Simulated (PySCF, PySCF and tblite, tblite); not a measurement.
# C₇H₁₄: conformers and averaged spectra

Which conformers does C₇H₁₄ (`CCC1CCCC1`) populate, and what do their averaged NMR parameters look like?

Computed with tblite 0.8.0 (tight binding) and PySCF 2.14.0 (DFT, with response routines of our own); each step states its level. Atoms count from 0 throughout.

### Step 1. The molecule as given

21 atoms, charge 0, multiplicity 1; geometry from: MMFF94s geometry.

Bonds of the start (Å): C0–C1 1.53, C0–H7 1.10, C0–H8 1.09, C0–H9 1.10, C1–C2 1.52, C1–H10 1.10, C1–H11 1.08, C2–C3 1.53, C2–C6 1.54, C2–H12 1.10, C3–C4 1.53, C3–H13 1.09, C3–H14 1.09, C4–C5 1.53, C4–H15 1.10, C4–H16 1.09, C5–C6 1.53, C5–H17 1.09, C5–H18 1.10, C6–H19 1.10, C6–H20 1.09.

### Step 2. GFN2-xTB relaxation, conformer 1

Job settings and geometry (Å):

```
{"job": {"xc": "GFN2-xTB", "basis": "xTB", "kind": "relax"}, "charge": 0, "multiplicity": 1}
C      2.658300     0.471800     0.166000
C      1.588900    -0.369900    -0.534800
C      0.247600    -0.323100     0.182800
C     -0.814600    -1.181200    -0.514300
C     -2.128500    -0.696100     0.092600
C     -1.909200     0.780200     0.414100
C     -0.422400     1.061100     0.163400
H      2.391700     1.541000     0.148800
H      3.619600     0.356600    -0.335900
H      2.770500     0.170300     1.215600
H      1.938800    -1.415900    -0.556200
H      1.492200    -0.047800    -1.564700
H      0.349400    -0.652300     1.229600
H     -0.805000    -1.028200    -1.593500
H     -0.661100    -2.247500    -0.319700
H     -2.361300    -1.246100     1.015600
H     -2.962700    -0.835700    -0.602300
H     -2.532700     1.425900    -0.201700
H     -2.165400     0.977100     1.469300
H     -0.000200     1.730100     0.930800
H     -0.302800     1.546600    -0.806100
```

Command:

```sh
OMP_NUM_THREADS=1 python ens_run.py task.json out
```

The driver reads the study from task.json and runs its stages one after another.

Output:

```text
step      E/eV     max force
  0    -602.56487    0.836
  1    -602.59290    0.316
  2    -602.59821    0.209
  3    -602.60240    0.098
  4    -602.60343    0.070
  5    -602.60422    0.070
  6    -602.60460    0.067
  7    -602.60498    0.045
  8    -602.60517    0.025
  9    -602.60517    0.025
 10    -602.60524    0.022
 11    -602.60534    0.018
 12    -602.60538    0.019
 13    -602.60548    0.022
 14    -602.60554    0.024
 15    -602.60561    0.022
 16    -602.60567    0.017
 17    -602.60571    0.013
 18    -602.60574    0.010
 19    -602.60575    0.009
 20    -602.60577    0.007
 21    -602.60578    0.007
 22    -602.60578    0.006
 23    -602.60579    0.005
 24    -602.60580    0.006
 25    -602.60581    0.008
 26    -602.60582    0.009
 27    -602.60583    0.010
 28    -602.60584    0.007
 29    -602.60585    0.008
 30    -602.60586    0.009
 31    -602.60587    0.008
 32    -602.60589    0.010
 33    -602.60590    0.012
 34    -602.60592    0.010
 35    -602.60594    0.009
 36    -602.60595    0.008
 37    -602.60597    0.008
 38    -602.60598    0.008
 39    -602.60600    0.008
 40    -602.60601    0.010
 41    -602.60602    0.009
 42    -602.60603    0.008
 43    -602.60605    0.008
 44    -602.60606    0.009
 45    -602.60607    0.007
 46    -602.60608    0.007
 47    -602.60610    0.009
 48    -602.60611    0.010
 49    -602.60612    0.007
 50    -602.60614    0.008
 51    -602.60615    0.009
 52    -602.60616    0.012
 53    -602.60619    0.013
 54    -602.60621    0.010
 55    -602.60623    0.009
 56    -602.60624    0.010
 57    -602.60626    0.011
 58    -602.60628    0.013
 59    -602.60630    0.009
 60    -602.60632    0.009
 61    -602.60633    0.008
 62    -602.60634    0.009
 63    -602.60635    0.008
 64    -602.60636    0.005
 65    -602.60637    0.005
 66    -602.60637    0.006
 67    -602.60638    0.007
 68    -602.60638    0.006
 69    -602.60639    0.004
```

Relaxing gained 0.042 eV and moved the atoms by 0.04 Å on average (rms).

GFN2-xTB relaxation, conformer 2:

Job settings and geometry (Å):

```
{"job": {"xc": "GFN2-xTB", "basis": "xTB", "kind": "relax"}, "charge": 0, "multiplicity": 1}
C      2.496000     0.580300     0.060700
C      1.235200    -0.167200     0.490200
C      0.330100    -0.545400    -0.673000
C     -0.392900     0.663400    -1.314900
C     -1.595300     0.918800    -0.397400
C     -1.905800    -0.405800     0.287700
C     -0.861200    -1.396300    -0.223100
H      2.246400     1.567000    -0.353500
H      3.051100     0.012700    -0.688300
H      3.142700     0.746200     0.924300
H      0.702400     0.424400     1.245200
H      1.555300    -1.095100     1.006700
H      0.903300    -1.079200    -1.419000
H      0.241500     1.541200    -1.422900
H     -0.751800     0.389000    -2.305100
H     -2.453300     1.286600    -0.968600
H     -1.351300     1.688900     0.345100
H     -1.817900    -0.290300     1.376500
H     -2.918400    -0.746900     0.083900
H     -1.268500    -1.940900    -1.073200
H     -0.596600    -2.134400     0.543700
```

Output:

```text
step      E/eV     max force
  0    -602.54203    0.754
  1    -602.56483    0.169
  2    -602.56744    0.126
  3    -602.57100    0.124
  4    -602.57225    0.090
  5    -602.57345    0.067
  6    -602.57389    0.043
  7    -602.57424    0.047
  8    -602.57445    0.039
  9    -602.57445    0.039
 10    -602.57453    0.031
 11    -602.57467    0.026
 12    -602.57474    0.031
 13    -602.57494    0.033
 14    -602.57508    0.038
 15    -602.57522    0.036
 16    -602.57533    0.030
 17    -602.57545    0.024
 18    -602.57554    0.019
 19    -602.57560    0.017
 20    -602.57564    0.014
 21    -602.57568    0.017
 22    -602.57571    0.016
 23    -602.57574    0.012
 24    -602.57577    0.014
 25    -602.57579    0.014
 26    -602.57582    0.016
 27    -602.57585    0.017
 28    -602.57589    0.015
 29    -602.57593    0.018
 30    -602.57597    0.014
 31    -602.57600    0.012
 32    -602.57603    0.015
 33    -602.57607    0.022
 34    -602.57614    0.027
 35    -602.57622    0.023
 36    -602.57630    0.019
 37    -602.57637    0.021
 38    -602.57642    0.019
 39    -602.57647    0.018
 40    -602.57651    0.018
 41    -602.57655    0.017
 42    -602.57658    0.014
 43    -602.57662    0.015
 44    -602.57666    0.016
 45    -602.57671    0.018
 46    -602.57676    0.017
 47    -602.57682    0.019
 48    -602.57688    0.018
 49    -602.57694    0.020
 50    -602.57699    0.018
 51    -602.57703    0.012
 52    -602.57707    0.013
 53    -602.57710    0.012
 54    -602.57712    0.013
 55    -602.57715    0.011
 56    -602.57717    0.013
 57    -602.57721    0.013
 58    -602.57724    0.017
 59    -602.57728    0.014
 60    -602.57731    0.012
 61    -602.57733    0.013
 62    -602.57736    0.012
 63    -602.57738    0.011
 64    -602.57740    0.009
 65    -602.57741    0.008
 66    -602.57742    0.009
 67    -602.57743    0.011
 68    -602.57745    0.009
 69    -602.57746    0.008
 70    -602.57747    0.008
 71    -602.57749    0.010
 72    -602.57751    0.013
 73    -602.57754    0.014
 74    -602.57757    0.015
 75    -602.57760    0.016
 76    -602.57764    0.014
 77    -602.57769    0.017
 78    -602.57772    0.013
 79    -602.57774    0.009
 80    -602.57775    0.009
 81    -602.57776    0.008
 82    -602.57777    0.006
 83    -602.57777    0.005
 84    -602.57778    0.004
 85    -602.57778    0.005
 86    -602.57779    0.005
 87    -602.57779    0.004
```

The energy fell by 0.036 eV, and the atoms moved 0.08 Å (root mean square).

### Step 3. GFN2-xTB relaxation, conformer 3

Job settings and geometry (Å):

```
{"job": {"xc": "GFN2-xTB", "basis": "xTB", "kind": "relax"}, "charge": 0, "multiplicity": 1}
C      2.399100     0.519000     0.138300
C      1.640200    -0.778500    -0.129600
C      0.116400    -0.691300    -0.010400
C     -0.571300     0.166500    -1.080400
C     -1.980800     0.455600    -0.512700
C     -1.921600     0.053700     0.982000
C     -0.423800    -0.081400     1.285100
H      2.052800     1.329000    -0.516300
H      3.464200     0.357700    -0.052800
H      2.282700     0.835000     1.182800
H      1.996900    -1.539500     0.573400
H      1.879800    -1.128800    -1.139900
H     -0.275400    -1.715400    -0.090500
H     -0.018800     1.108800    -1.210900
H     -0.608400    -0.339800    -2.054200
H     -2.754000    -0.132200    -1.045500
H     -2.240400     1.525100    -0.631100
H     -2.421900     0.791400     1.637400
H     -2.418400    -0.926200     1.134200
H     -0.222100    -0.701600     2.168500
H      0.014700     0.915000     1.443300
```

Output:

```text
step      E/eV     max force
  0    -602.50430    0.555
  1    -602.52548    0.278
  2    -602.53554    0.209
  3    -602.53757    0.090
  4    -602.53825    0.049
  5    -602.53858    0.046
  6    -602.53890    0.038
  7    -602.53912    0.031
  8    -602.53925    0.021
  9    -602.53930    0.022
 10    -602.53935    0.022
 11    -602.53942    0.021
 12    -602.53952    0.032
 13    -602.53967    0.034
 14    -602.53984    0.031
 15    -602.54003    0.038
 16    -602.54023    0.031
 17    -602.54040    0.029
 18    -602.54053    0.028
 19    -602.54063    0.026
 20    -602.54074    0.025
 21    -602.54085    0.022
 22    -602.54097    0.022
 23    -602.54105    0.018
 24    -602.54110    0.020
 25    -602.54114    0.016
 26    -602.54117    0.012
 27    -602.54121    0.014
 28    -602.54123    0.013
 29    -602.54125    0.008
 30    -602.54126    0.008
 31    -602.54127    0.008
 32    -602.54128    0.007
 33    -602.54128    0.007
 34    -602.54129    0.008
 35    -602.54130    0.008
 36    -602.54131    0.009
 37    -602.54131    0.004
 38    -602.54131    0.005
 39    -602.54132    0.005
 40    -602.54132    0.006
 41    -602.54132    0.005
 42    -602.54133    0.004
```

The energy fell by 0.037 eV, and the atoms moved 0.03 Å (root mean square).

### Step 4. DFT optimisation, start 1: PBE0-D3(BJ)/def2-SVP

Job settings and geometry (Å):

```
{"job": {"kind": "geom", "xc": "PBE0", "basis": "def2-SVP", "d3": "d3bj", "grid": 1, "maxiter": 40}, "charge": 0, "multiplicity": 1}
C      2.663755     0.455276     0.184575
C      1.594379    -0.357591    -0.536307
C      0.242159    -0.310789     0.169125
C     -0.817185    -1.189780    -0.498196
C     -2.131363    -0.706266     0.114530
C     -1.919676     0.792052     0.401662
C     -0.427415     1.066679     0.158759
H      2.392242     1.507412     0.215344
H      3.619611     0.364064    -0.326781
H      2.786949     0.101635     1.206108
H      1.919736    -1.399038    -0.600778
H      1.481474     0.015941    -1.557126
H      0.370766    -0.638491     1.206279
H     -0.811220    -1.005599    -1.574269
H     -0.647226    -2.252933    -0.331796
H     -2.322199    -1.242669     1.044974
H     -2.977544    -0.880149    -0.549003
H     -2.538489     1.411514    -0.246969
H     -2.191931     1.023515     1.431398
H     -0.011769     1.736911     0.909394
H     -0.283975     1.525249    -0.821395
```

Output:

```text
step      E/eV     max force
  0     -7474.01835   0.9033
  1     -7474.06990   0.1964
  2     -7474.07136   0.0278
  3     -7474.07149   0.0226
```

Wall time 42 s (1 thread of Arm Neoverse V2, shared host); peak memory 0.7 GiB.

Relaxing gained 0.053 eV and moved the atoms by 0.04 Å on average (rms).

### Step 5. DFT optimisation, start 2: PBE0-D3(BJ)/def2-SVP

Job settings and geometry (Å):

```
{"job": {"kind": "geom", "xc": "PBE0", "basis": "def2-SVP", "d3": "d3bj", "grid": 1, "maxiter": 40}, "charge": 0, "multiplicity": 1}
C      2.513340     0.537897     0.054263
C      1.220068    -0.136153     0.498085
C      0.319605    -0.518185    -0.680193
C     -0.402693     0.687947    -1.286991
C     -1.624673     0.918441    -0.387535
C     -1.894271    -0.425001     0.314557
C     -0.853039    -1.400951    -0.243166
H      2.310588     1.456292    -0.491289
H      3.084013    -0.123768    -0.594381
H      3.128017     0.785177     0.917037
H      0.677670     0.526567     1.173326
H      1.472879    -1.042341     1.054387
H      0.932887    -1.028386    -1.429119
H      0.231131     1.570835    -1.346044
H     -0.726529     0.439531    -2.299023
H     -2.483445     1.245406    -0.972927
H     -1.416488     1.696820     0.346751
H     -1.773659    -0.322102     1.393054
H     -2.907343    -0.781002     0.130595
H     -1.257480    -1.917569    -1.115215
H     -0.559499    -2.152513     0.488842
```

Output:

```text
step      E/eV     max force
  0     -7473.98001   0.8082
  1     -7474.02854   0.1704
  2     -7474.02807   0.0948
  3     -7474.03009   0.0185
```

Run time: 43 s. Hardware: 1 thread of Arm Neoverse V2, shared host; peak memory 0.71 GiB.

Relaxing gained 0.050 eV and moved the atoms by 0.07 Å on average (rms).

### Step 6. DFT optimisation, start 3: PBE0-D3(BJ)/def2-SVP

Job settings and geometry (Å):

```
{"job": {"kind": "geom", "xc": "PBE0", "basis": "def2-SVP", "d3": "d3bj", "grid": 1, "maxiter": 40}, "charge": 0, "multiplicity": 1}
C      2.385217     0.534265     0.135273
C      1.642811    -0.771437    -0.128603
C      0.117963    -0.700835    -0.013409
C     -0.574284     0.154648    -1.080000
C     -1.970056     0.458061    -0.509392
C     -1.915223     0.071123     0.979925
C     -0.429635    -0.110697     1.286221
H      2.037443     1.327638    -0.521125
H      3.448996     0.392964    -0.043588
H      2.258611     0.854458     1.166113
H      2.006256    -1.524029     0.575843
H      1.889006    -1.120796    -1.134846
H     -0.261316    -1.726017    -0.102740
H     -0.021758     1.082687    -1.225046
H     -0.625191    -0.357491    -2.040263
H     -2.738628    -0.115798    -1.026859
H     -2.213985     1.513376    -0.629827
H     -2.376987     0.825156     1.616329
H     -2.441349    -0.870848     1.142171
H     -0.255316    -0.754526     2.147609
H      0.027383     0.860108     1.476869
```

Output:

```text
step      E/eV     max force
  0     -7473.97606   0.7105
  1     -7474.02286   0.1765
  2     -7474.02309   0.0739
  3     -7474.02429   0.0320
  4     -7474.02373   0.1283
  5     -7474.02448   0.0094
```

Run time: 63 s. Hardware: 1 thread of Arm Neoverse V2, shared host; peak memory 0.7 GiB.

Relaxing gained 0.048 eV and moved the atoms by 0.05 Å on average (rms).

### Step 7. Shieldings, conformer 1: PBE0/pcSseg-1 in chloroform

Job settings and geometry (Å):

```
{"job": {"xc": "PBE0", "basis": "pcSseg-1", "solvent": "chloroform", "kind": "nmr", "pop": true}, "charge": 0, "multiplicity": 1}
C      2.670913     0.461640     0.180330
C      1.605251    -0.369441    -0.518329
C      0.238599    -0.318036     0.149025
C     -0.831401    -1.180563    -0.520019
C     -2.134801    -0.712250     0.126790
C     -1.929457     0.795502     0.398589
C     -0.427754     1.063376     0.174027
H      2.411429     1.531772     0.186865
H      3.648719     0.362587    -0.315150
H      2.796538     0.146945     1.229223
H      1.935941    -1.421146    -0.571295
H      1.498596    -0.034207    -1.566284
H      0.348014    -0.667482     1.194581
H     -0.838710    -0.964179    -1.603816
H     -0.650635    -2.261173    -0.406690
H     -2.286020    -1.250294     1.076741
H     -3.019078    -0.918887    -0.495075
H     -2.545264     1.416852    -0.269157
H     -2.234079     1.053626     1.424463
H      0.002501     1.735810     0.930844
H     -0.268223     1.546491    -0.806136
```

Output:

```text
coarse grid: 16288 points
cycle   1  E = -274.7116420374  dE =  5.626e-01  |g| = 4.234e-01  |ddm| = 3.858e+00
cycle   2  E = -274.6989208191  dE =  1.272e-02  |g| = 4.925e-01  |ddm| = 8.409e-01
cycle   3  E = -274.7631008382  dE = -6.418e-02  |g| = 3.443e-02  |ddm| = 4.652e-01
cycle   4  E = -274.7632890068  dE = -1.882e-04  |g| = 1.735e-02  |ddm| = 4.373e-02
cycle   5  E = -274.7633559391  dE = -6.693e-05  |g| = 4.722e-03  |ddm| = 1.730e-02
cycle   6  E = -274.7633613075  dE = -5.368e-06  |g| = 3.286e-04  |ddm| = 3.859e-03
final grid: 153664 points
cycle   7  E = -274.8067535277  dE = -5.420e-05  |g| = 8.941e-03  |ddm| = 4.033e-02
cycle   8  E = -274.8067447150  dE =  8.813e-06  |g| = 1.080e-02  |ddm| = 1.737e-02
cycle   9  E = -274.8067748796  dE = -3.016e-05  |g| = 4.804e-04  |ddm| = 9.510e-03
cycle  10  E = -274.8067749215  dE = -4.192e-08  |g| = 2.324e-04  |ddm| = 5.806e-04
cycle  11  E = -274.8067749344  dE = -1.290e-08  |g| = 3.451e-05  |ddm| = 2.181e-04
cycle  12  E = -274.8067749347  dE = -2.775e-10  |g| = 5.529e-06  |ddm| = 3.916e-05
converged SCF energy = -274.8067749347

GIAO shielding tensors (ppm)
atom      isotropic    diamagn.    paramagn.     s11        s22        s33       span
  0 C      169.385     245.777     -76.392    157.911    164.826    185.419     27.509
  1 C      153.766     245.474     -91.708    139.107    151.199    170.990     31.883
  2 C      139.068     248.603    -109.535    117.162    137.245    162.797     45.635
  3 C      146.783     247.897    -101.115    120.821    149.928    169.598     48.777
  4 C      157.764     247.895     -90.131    131.508    167.654    174.129     42.621
  5 C      159.927     247.176     -87.249    130.698    172.099    176.985     46.287
  6 C      151.608     248.494     -96.886    129.135    153.646    172.041     42.906
  7 H       30.256      29.723       0.533     25.288     30.112     35.368     10.080
  8 H       30.146      27.024       3.123     25.427     27.158     37.854     12.426
  9 H       30.433      29.234       1.199     26.296     28.421     36.582     10.285
 10 H       29.646      30.753      -1.107     23.918     29.574     35.447     11.529
 11 H       30.434      31.402      -0.968     25.953     30.335     35.014      9.062
 12 H       30.000      33.929      -3.929     26.606     29.041     34.354      7.748
 13 H       30.377      31.777      -1.400     25.870     29.638     35.621      9.751
 14 H       29.704      31.042      -1.338     25.069     27.888     36.156     11.087
 15 H       29.752      30.068      -0.316     24.861     27.541     36.853     11.992
 16 H       29.632      28.884       0.748     24.830     27.055     37.012     12.182
 17 H       29.637      29.397       0.241     24.507     27.515     36.890     12.383
 18 H       29.651      29.604       0.047     24.478     27.607     36.868     12.390
 19 H       29.456      31.913      -2.457     23.963     29.234     35.172     11.209
 20 H       30.510      32.325      -1.815     25.304     30.347     35.880     10.576
```

Wall time 29 s (1 thread of Arm Neoverse V2, shared host); peak memory 1.1 GiB.

Key values: HOMO -8.53 eV, LUMO 1.48 eV; dipole 0.07 D.

The fields below are evaluated on a grid from the run's orbitals.

Frontier orbitals at PBE0/pcSseg-1, with the share of their density that lies nearest to each atom:

```tsv
orbital	energy (eV)	lies on
HOMO	-8.53	H17, H20 about 12 % each; C2, C6 about 11 % each; H12 9 %
LUMO	1.48	5 H atoms about 10 % each
```

ELF in a plane through or near 10 of the atoms.

Values, 10 rows by 14 columns:
```
0.00 0.00 0.00 0.00 0.00 0.00 0.00 0.00 0.00 0.00 0.00 0.00 0.00 0.00
0.00 0.00 0.00 0.00 0.00 0.00 0.00 0.00 0.00 0.00 0.00 0.00 0.00 0.00
0.00 0.00 0.00 0.01 0.16 0.00 0.78 0.77 0.02 0.06 0.03 0.00 0.00 0.00
0.00 0.00 0.01 0.52 1.00 0.18 0.86 0.92 0.53 0.63 0.20 0.01 0.00 0.00
0.00 0.00 0.70 0.66 0.73 0.19 0.33 0.39 0.84 0.22 0.16 0.01 0.00 0.00
0.00 0.00 0.99 0.99 0.70 0.30 0.86 0.64 0.35 0.16 0.89 0.65 0.00 0.00
0.00 0.00 0.13 0.05 0.45 0.97 0.26 0.64 0.25 0.59 0.96 0.84 0.00 0.00
0.00 0.00 0.00 0.00 0.87 0.99 0.03 0.89 0.96 0.10 0.03 0.01 0.00 0.00
0.00 0.00 0.00 0.00 0.00 0.01 0.00 0.32 0.48 0.01 0.00 0.00 0.00 0.00
0.00 0.00 0.00 0.00 0.00 0.00 0.00 0.00 0.00 0.00 0.00 0.00 0.00 0.00
```
The map spans 12.6 Å across and 9.6 Å up, centred on the molecule. Atoms in the plane (x, y in Å): C0 (-2.7, 0.3), C1 (-1.6, -0.6), C3 (0.9, -1.2), C4 (2.2, -0.5), C5 (1.9, 1.0), C6 (0.3, 1.1), H7 (-2.5, 1.3), H8 (-3.7, 0.0), H10 (-1.8, -1.7), H19 (-0.1, 1.9).

On the surface of density 0.002 e/bohr³ the electrostatic potential runs from -0.12 to 0.43 V.

### Step 8. Single-point energy, conformer 1: B3LYP/def2-TZVP in chloroform

Changed since step 7:

```diff
@@ -1,2 +1,2 @@
-{"job": {"xc": "PBE0", "basis": "pcSseg-1", "solvent": "chloroform", "kind": "nmr", "pop": true}, "charge": 0, "multiplicity": 1}
+{"job": {"xc": "B3LYP", "basis": "def2-TZVP", "solvent": "chloroform", "kind": "sp"}, "charge": 0, "multiplicity": 1}
 C      2.670913     0.461640     0.180330
```

Output:

```text
coarse grid: 16288 points
cycle   1  E = -275.2202891835  dE =  4.899e-01  |g| = 5.311e-01  |ddm| = 3.105e+00
cycle   2  E = -275.1731679016  dE =  4.712e-02  |g| = 6.851e-01  |ddm| = 1.131e+00
cycle   3  E = -275.2975588628  dE = -1.244e-01  |g| = 5.175e-02  |ddm| = 7.324e-01
cycle   4  E = -275.2979834940  dE = -4.246e-04  |g| = 2.889e-02  |ddm| = 5.705e-02
cycle   5  E = -275.2981705355  dE = -1.870e-04  |g| = 7.217e-03  |ddm| = 2.384e-02
cycle   6  E = -275.2981828559  dE = -1.232e-05  |g| = 5.819e-04  |ddm| = 5.392e-03
cycle   7  E = -275.2981829086  dE = -5.276e-08  |g| = 3.495e-04  |ddm| = 6.753e-04
final grid: 153664 points
cycle   8  E = -275.2875802265  dE = -1.148e-04  |g| = 7.323e-03  |ddm| = 1.266e-01
cycle   9  E = -275.2875712541  dE =  8.972e-06  |g| = 9.390e-03  |ddm| = 1.479e-02
cycle  10  E = -275.2875937709  dE = -2.252e-05  |g| = 5.363e-04  |ddm| = 8.150e-03
cycle  11  E = -275.2875938137  dE = -4.281e-08  |g| = 3.351e-04  |ddm| = 6.832e-04
cycle  12  E = -275.2875938400  dE = -2.633e-08  |g| = 5.245e-05  |ddm| = 2.590e-04
cycle  13  E = -275.2875938407  dE = -6.423e-10  |g| = 6.849e-06  |ddm| = 5.155e-05
converged SCF energy = -275.2875938407
```

It took 23 s on 1 thread of Arm Neoverse V2, shared host; peak memory 1.2 GiB.

Key values: HOMO -8.28 eV, LUMO 0.92 eV; dipole 0.08 D.

(Continued in part 2 of 3.)
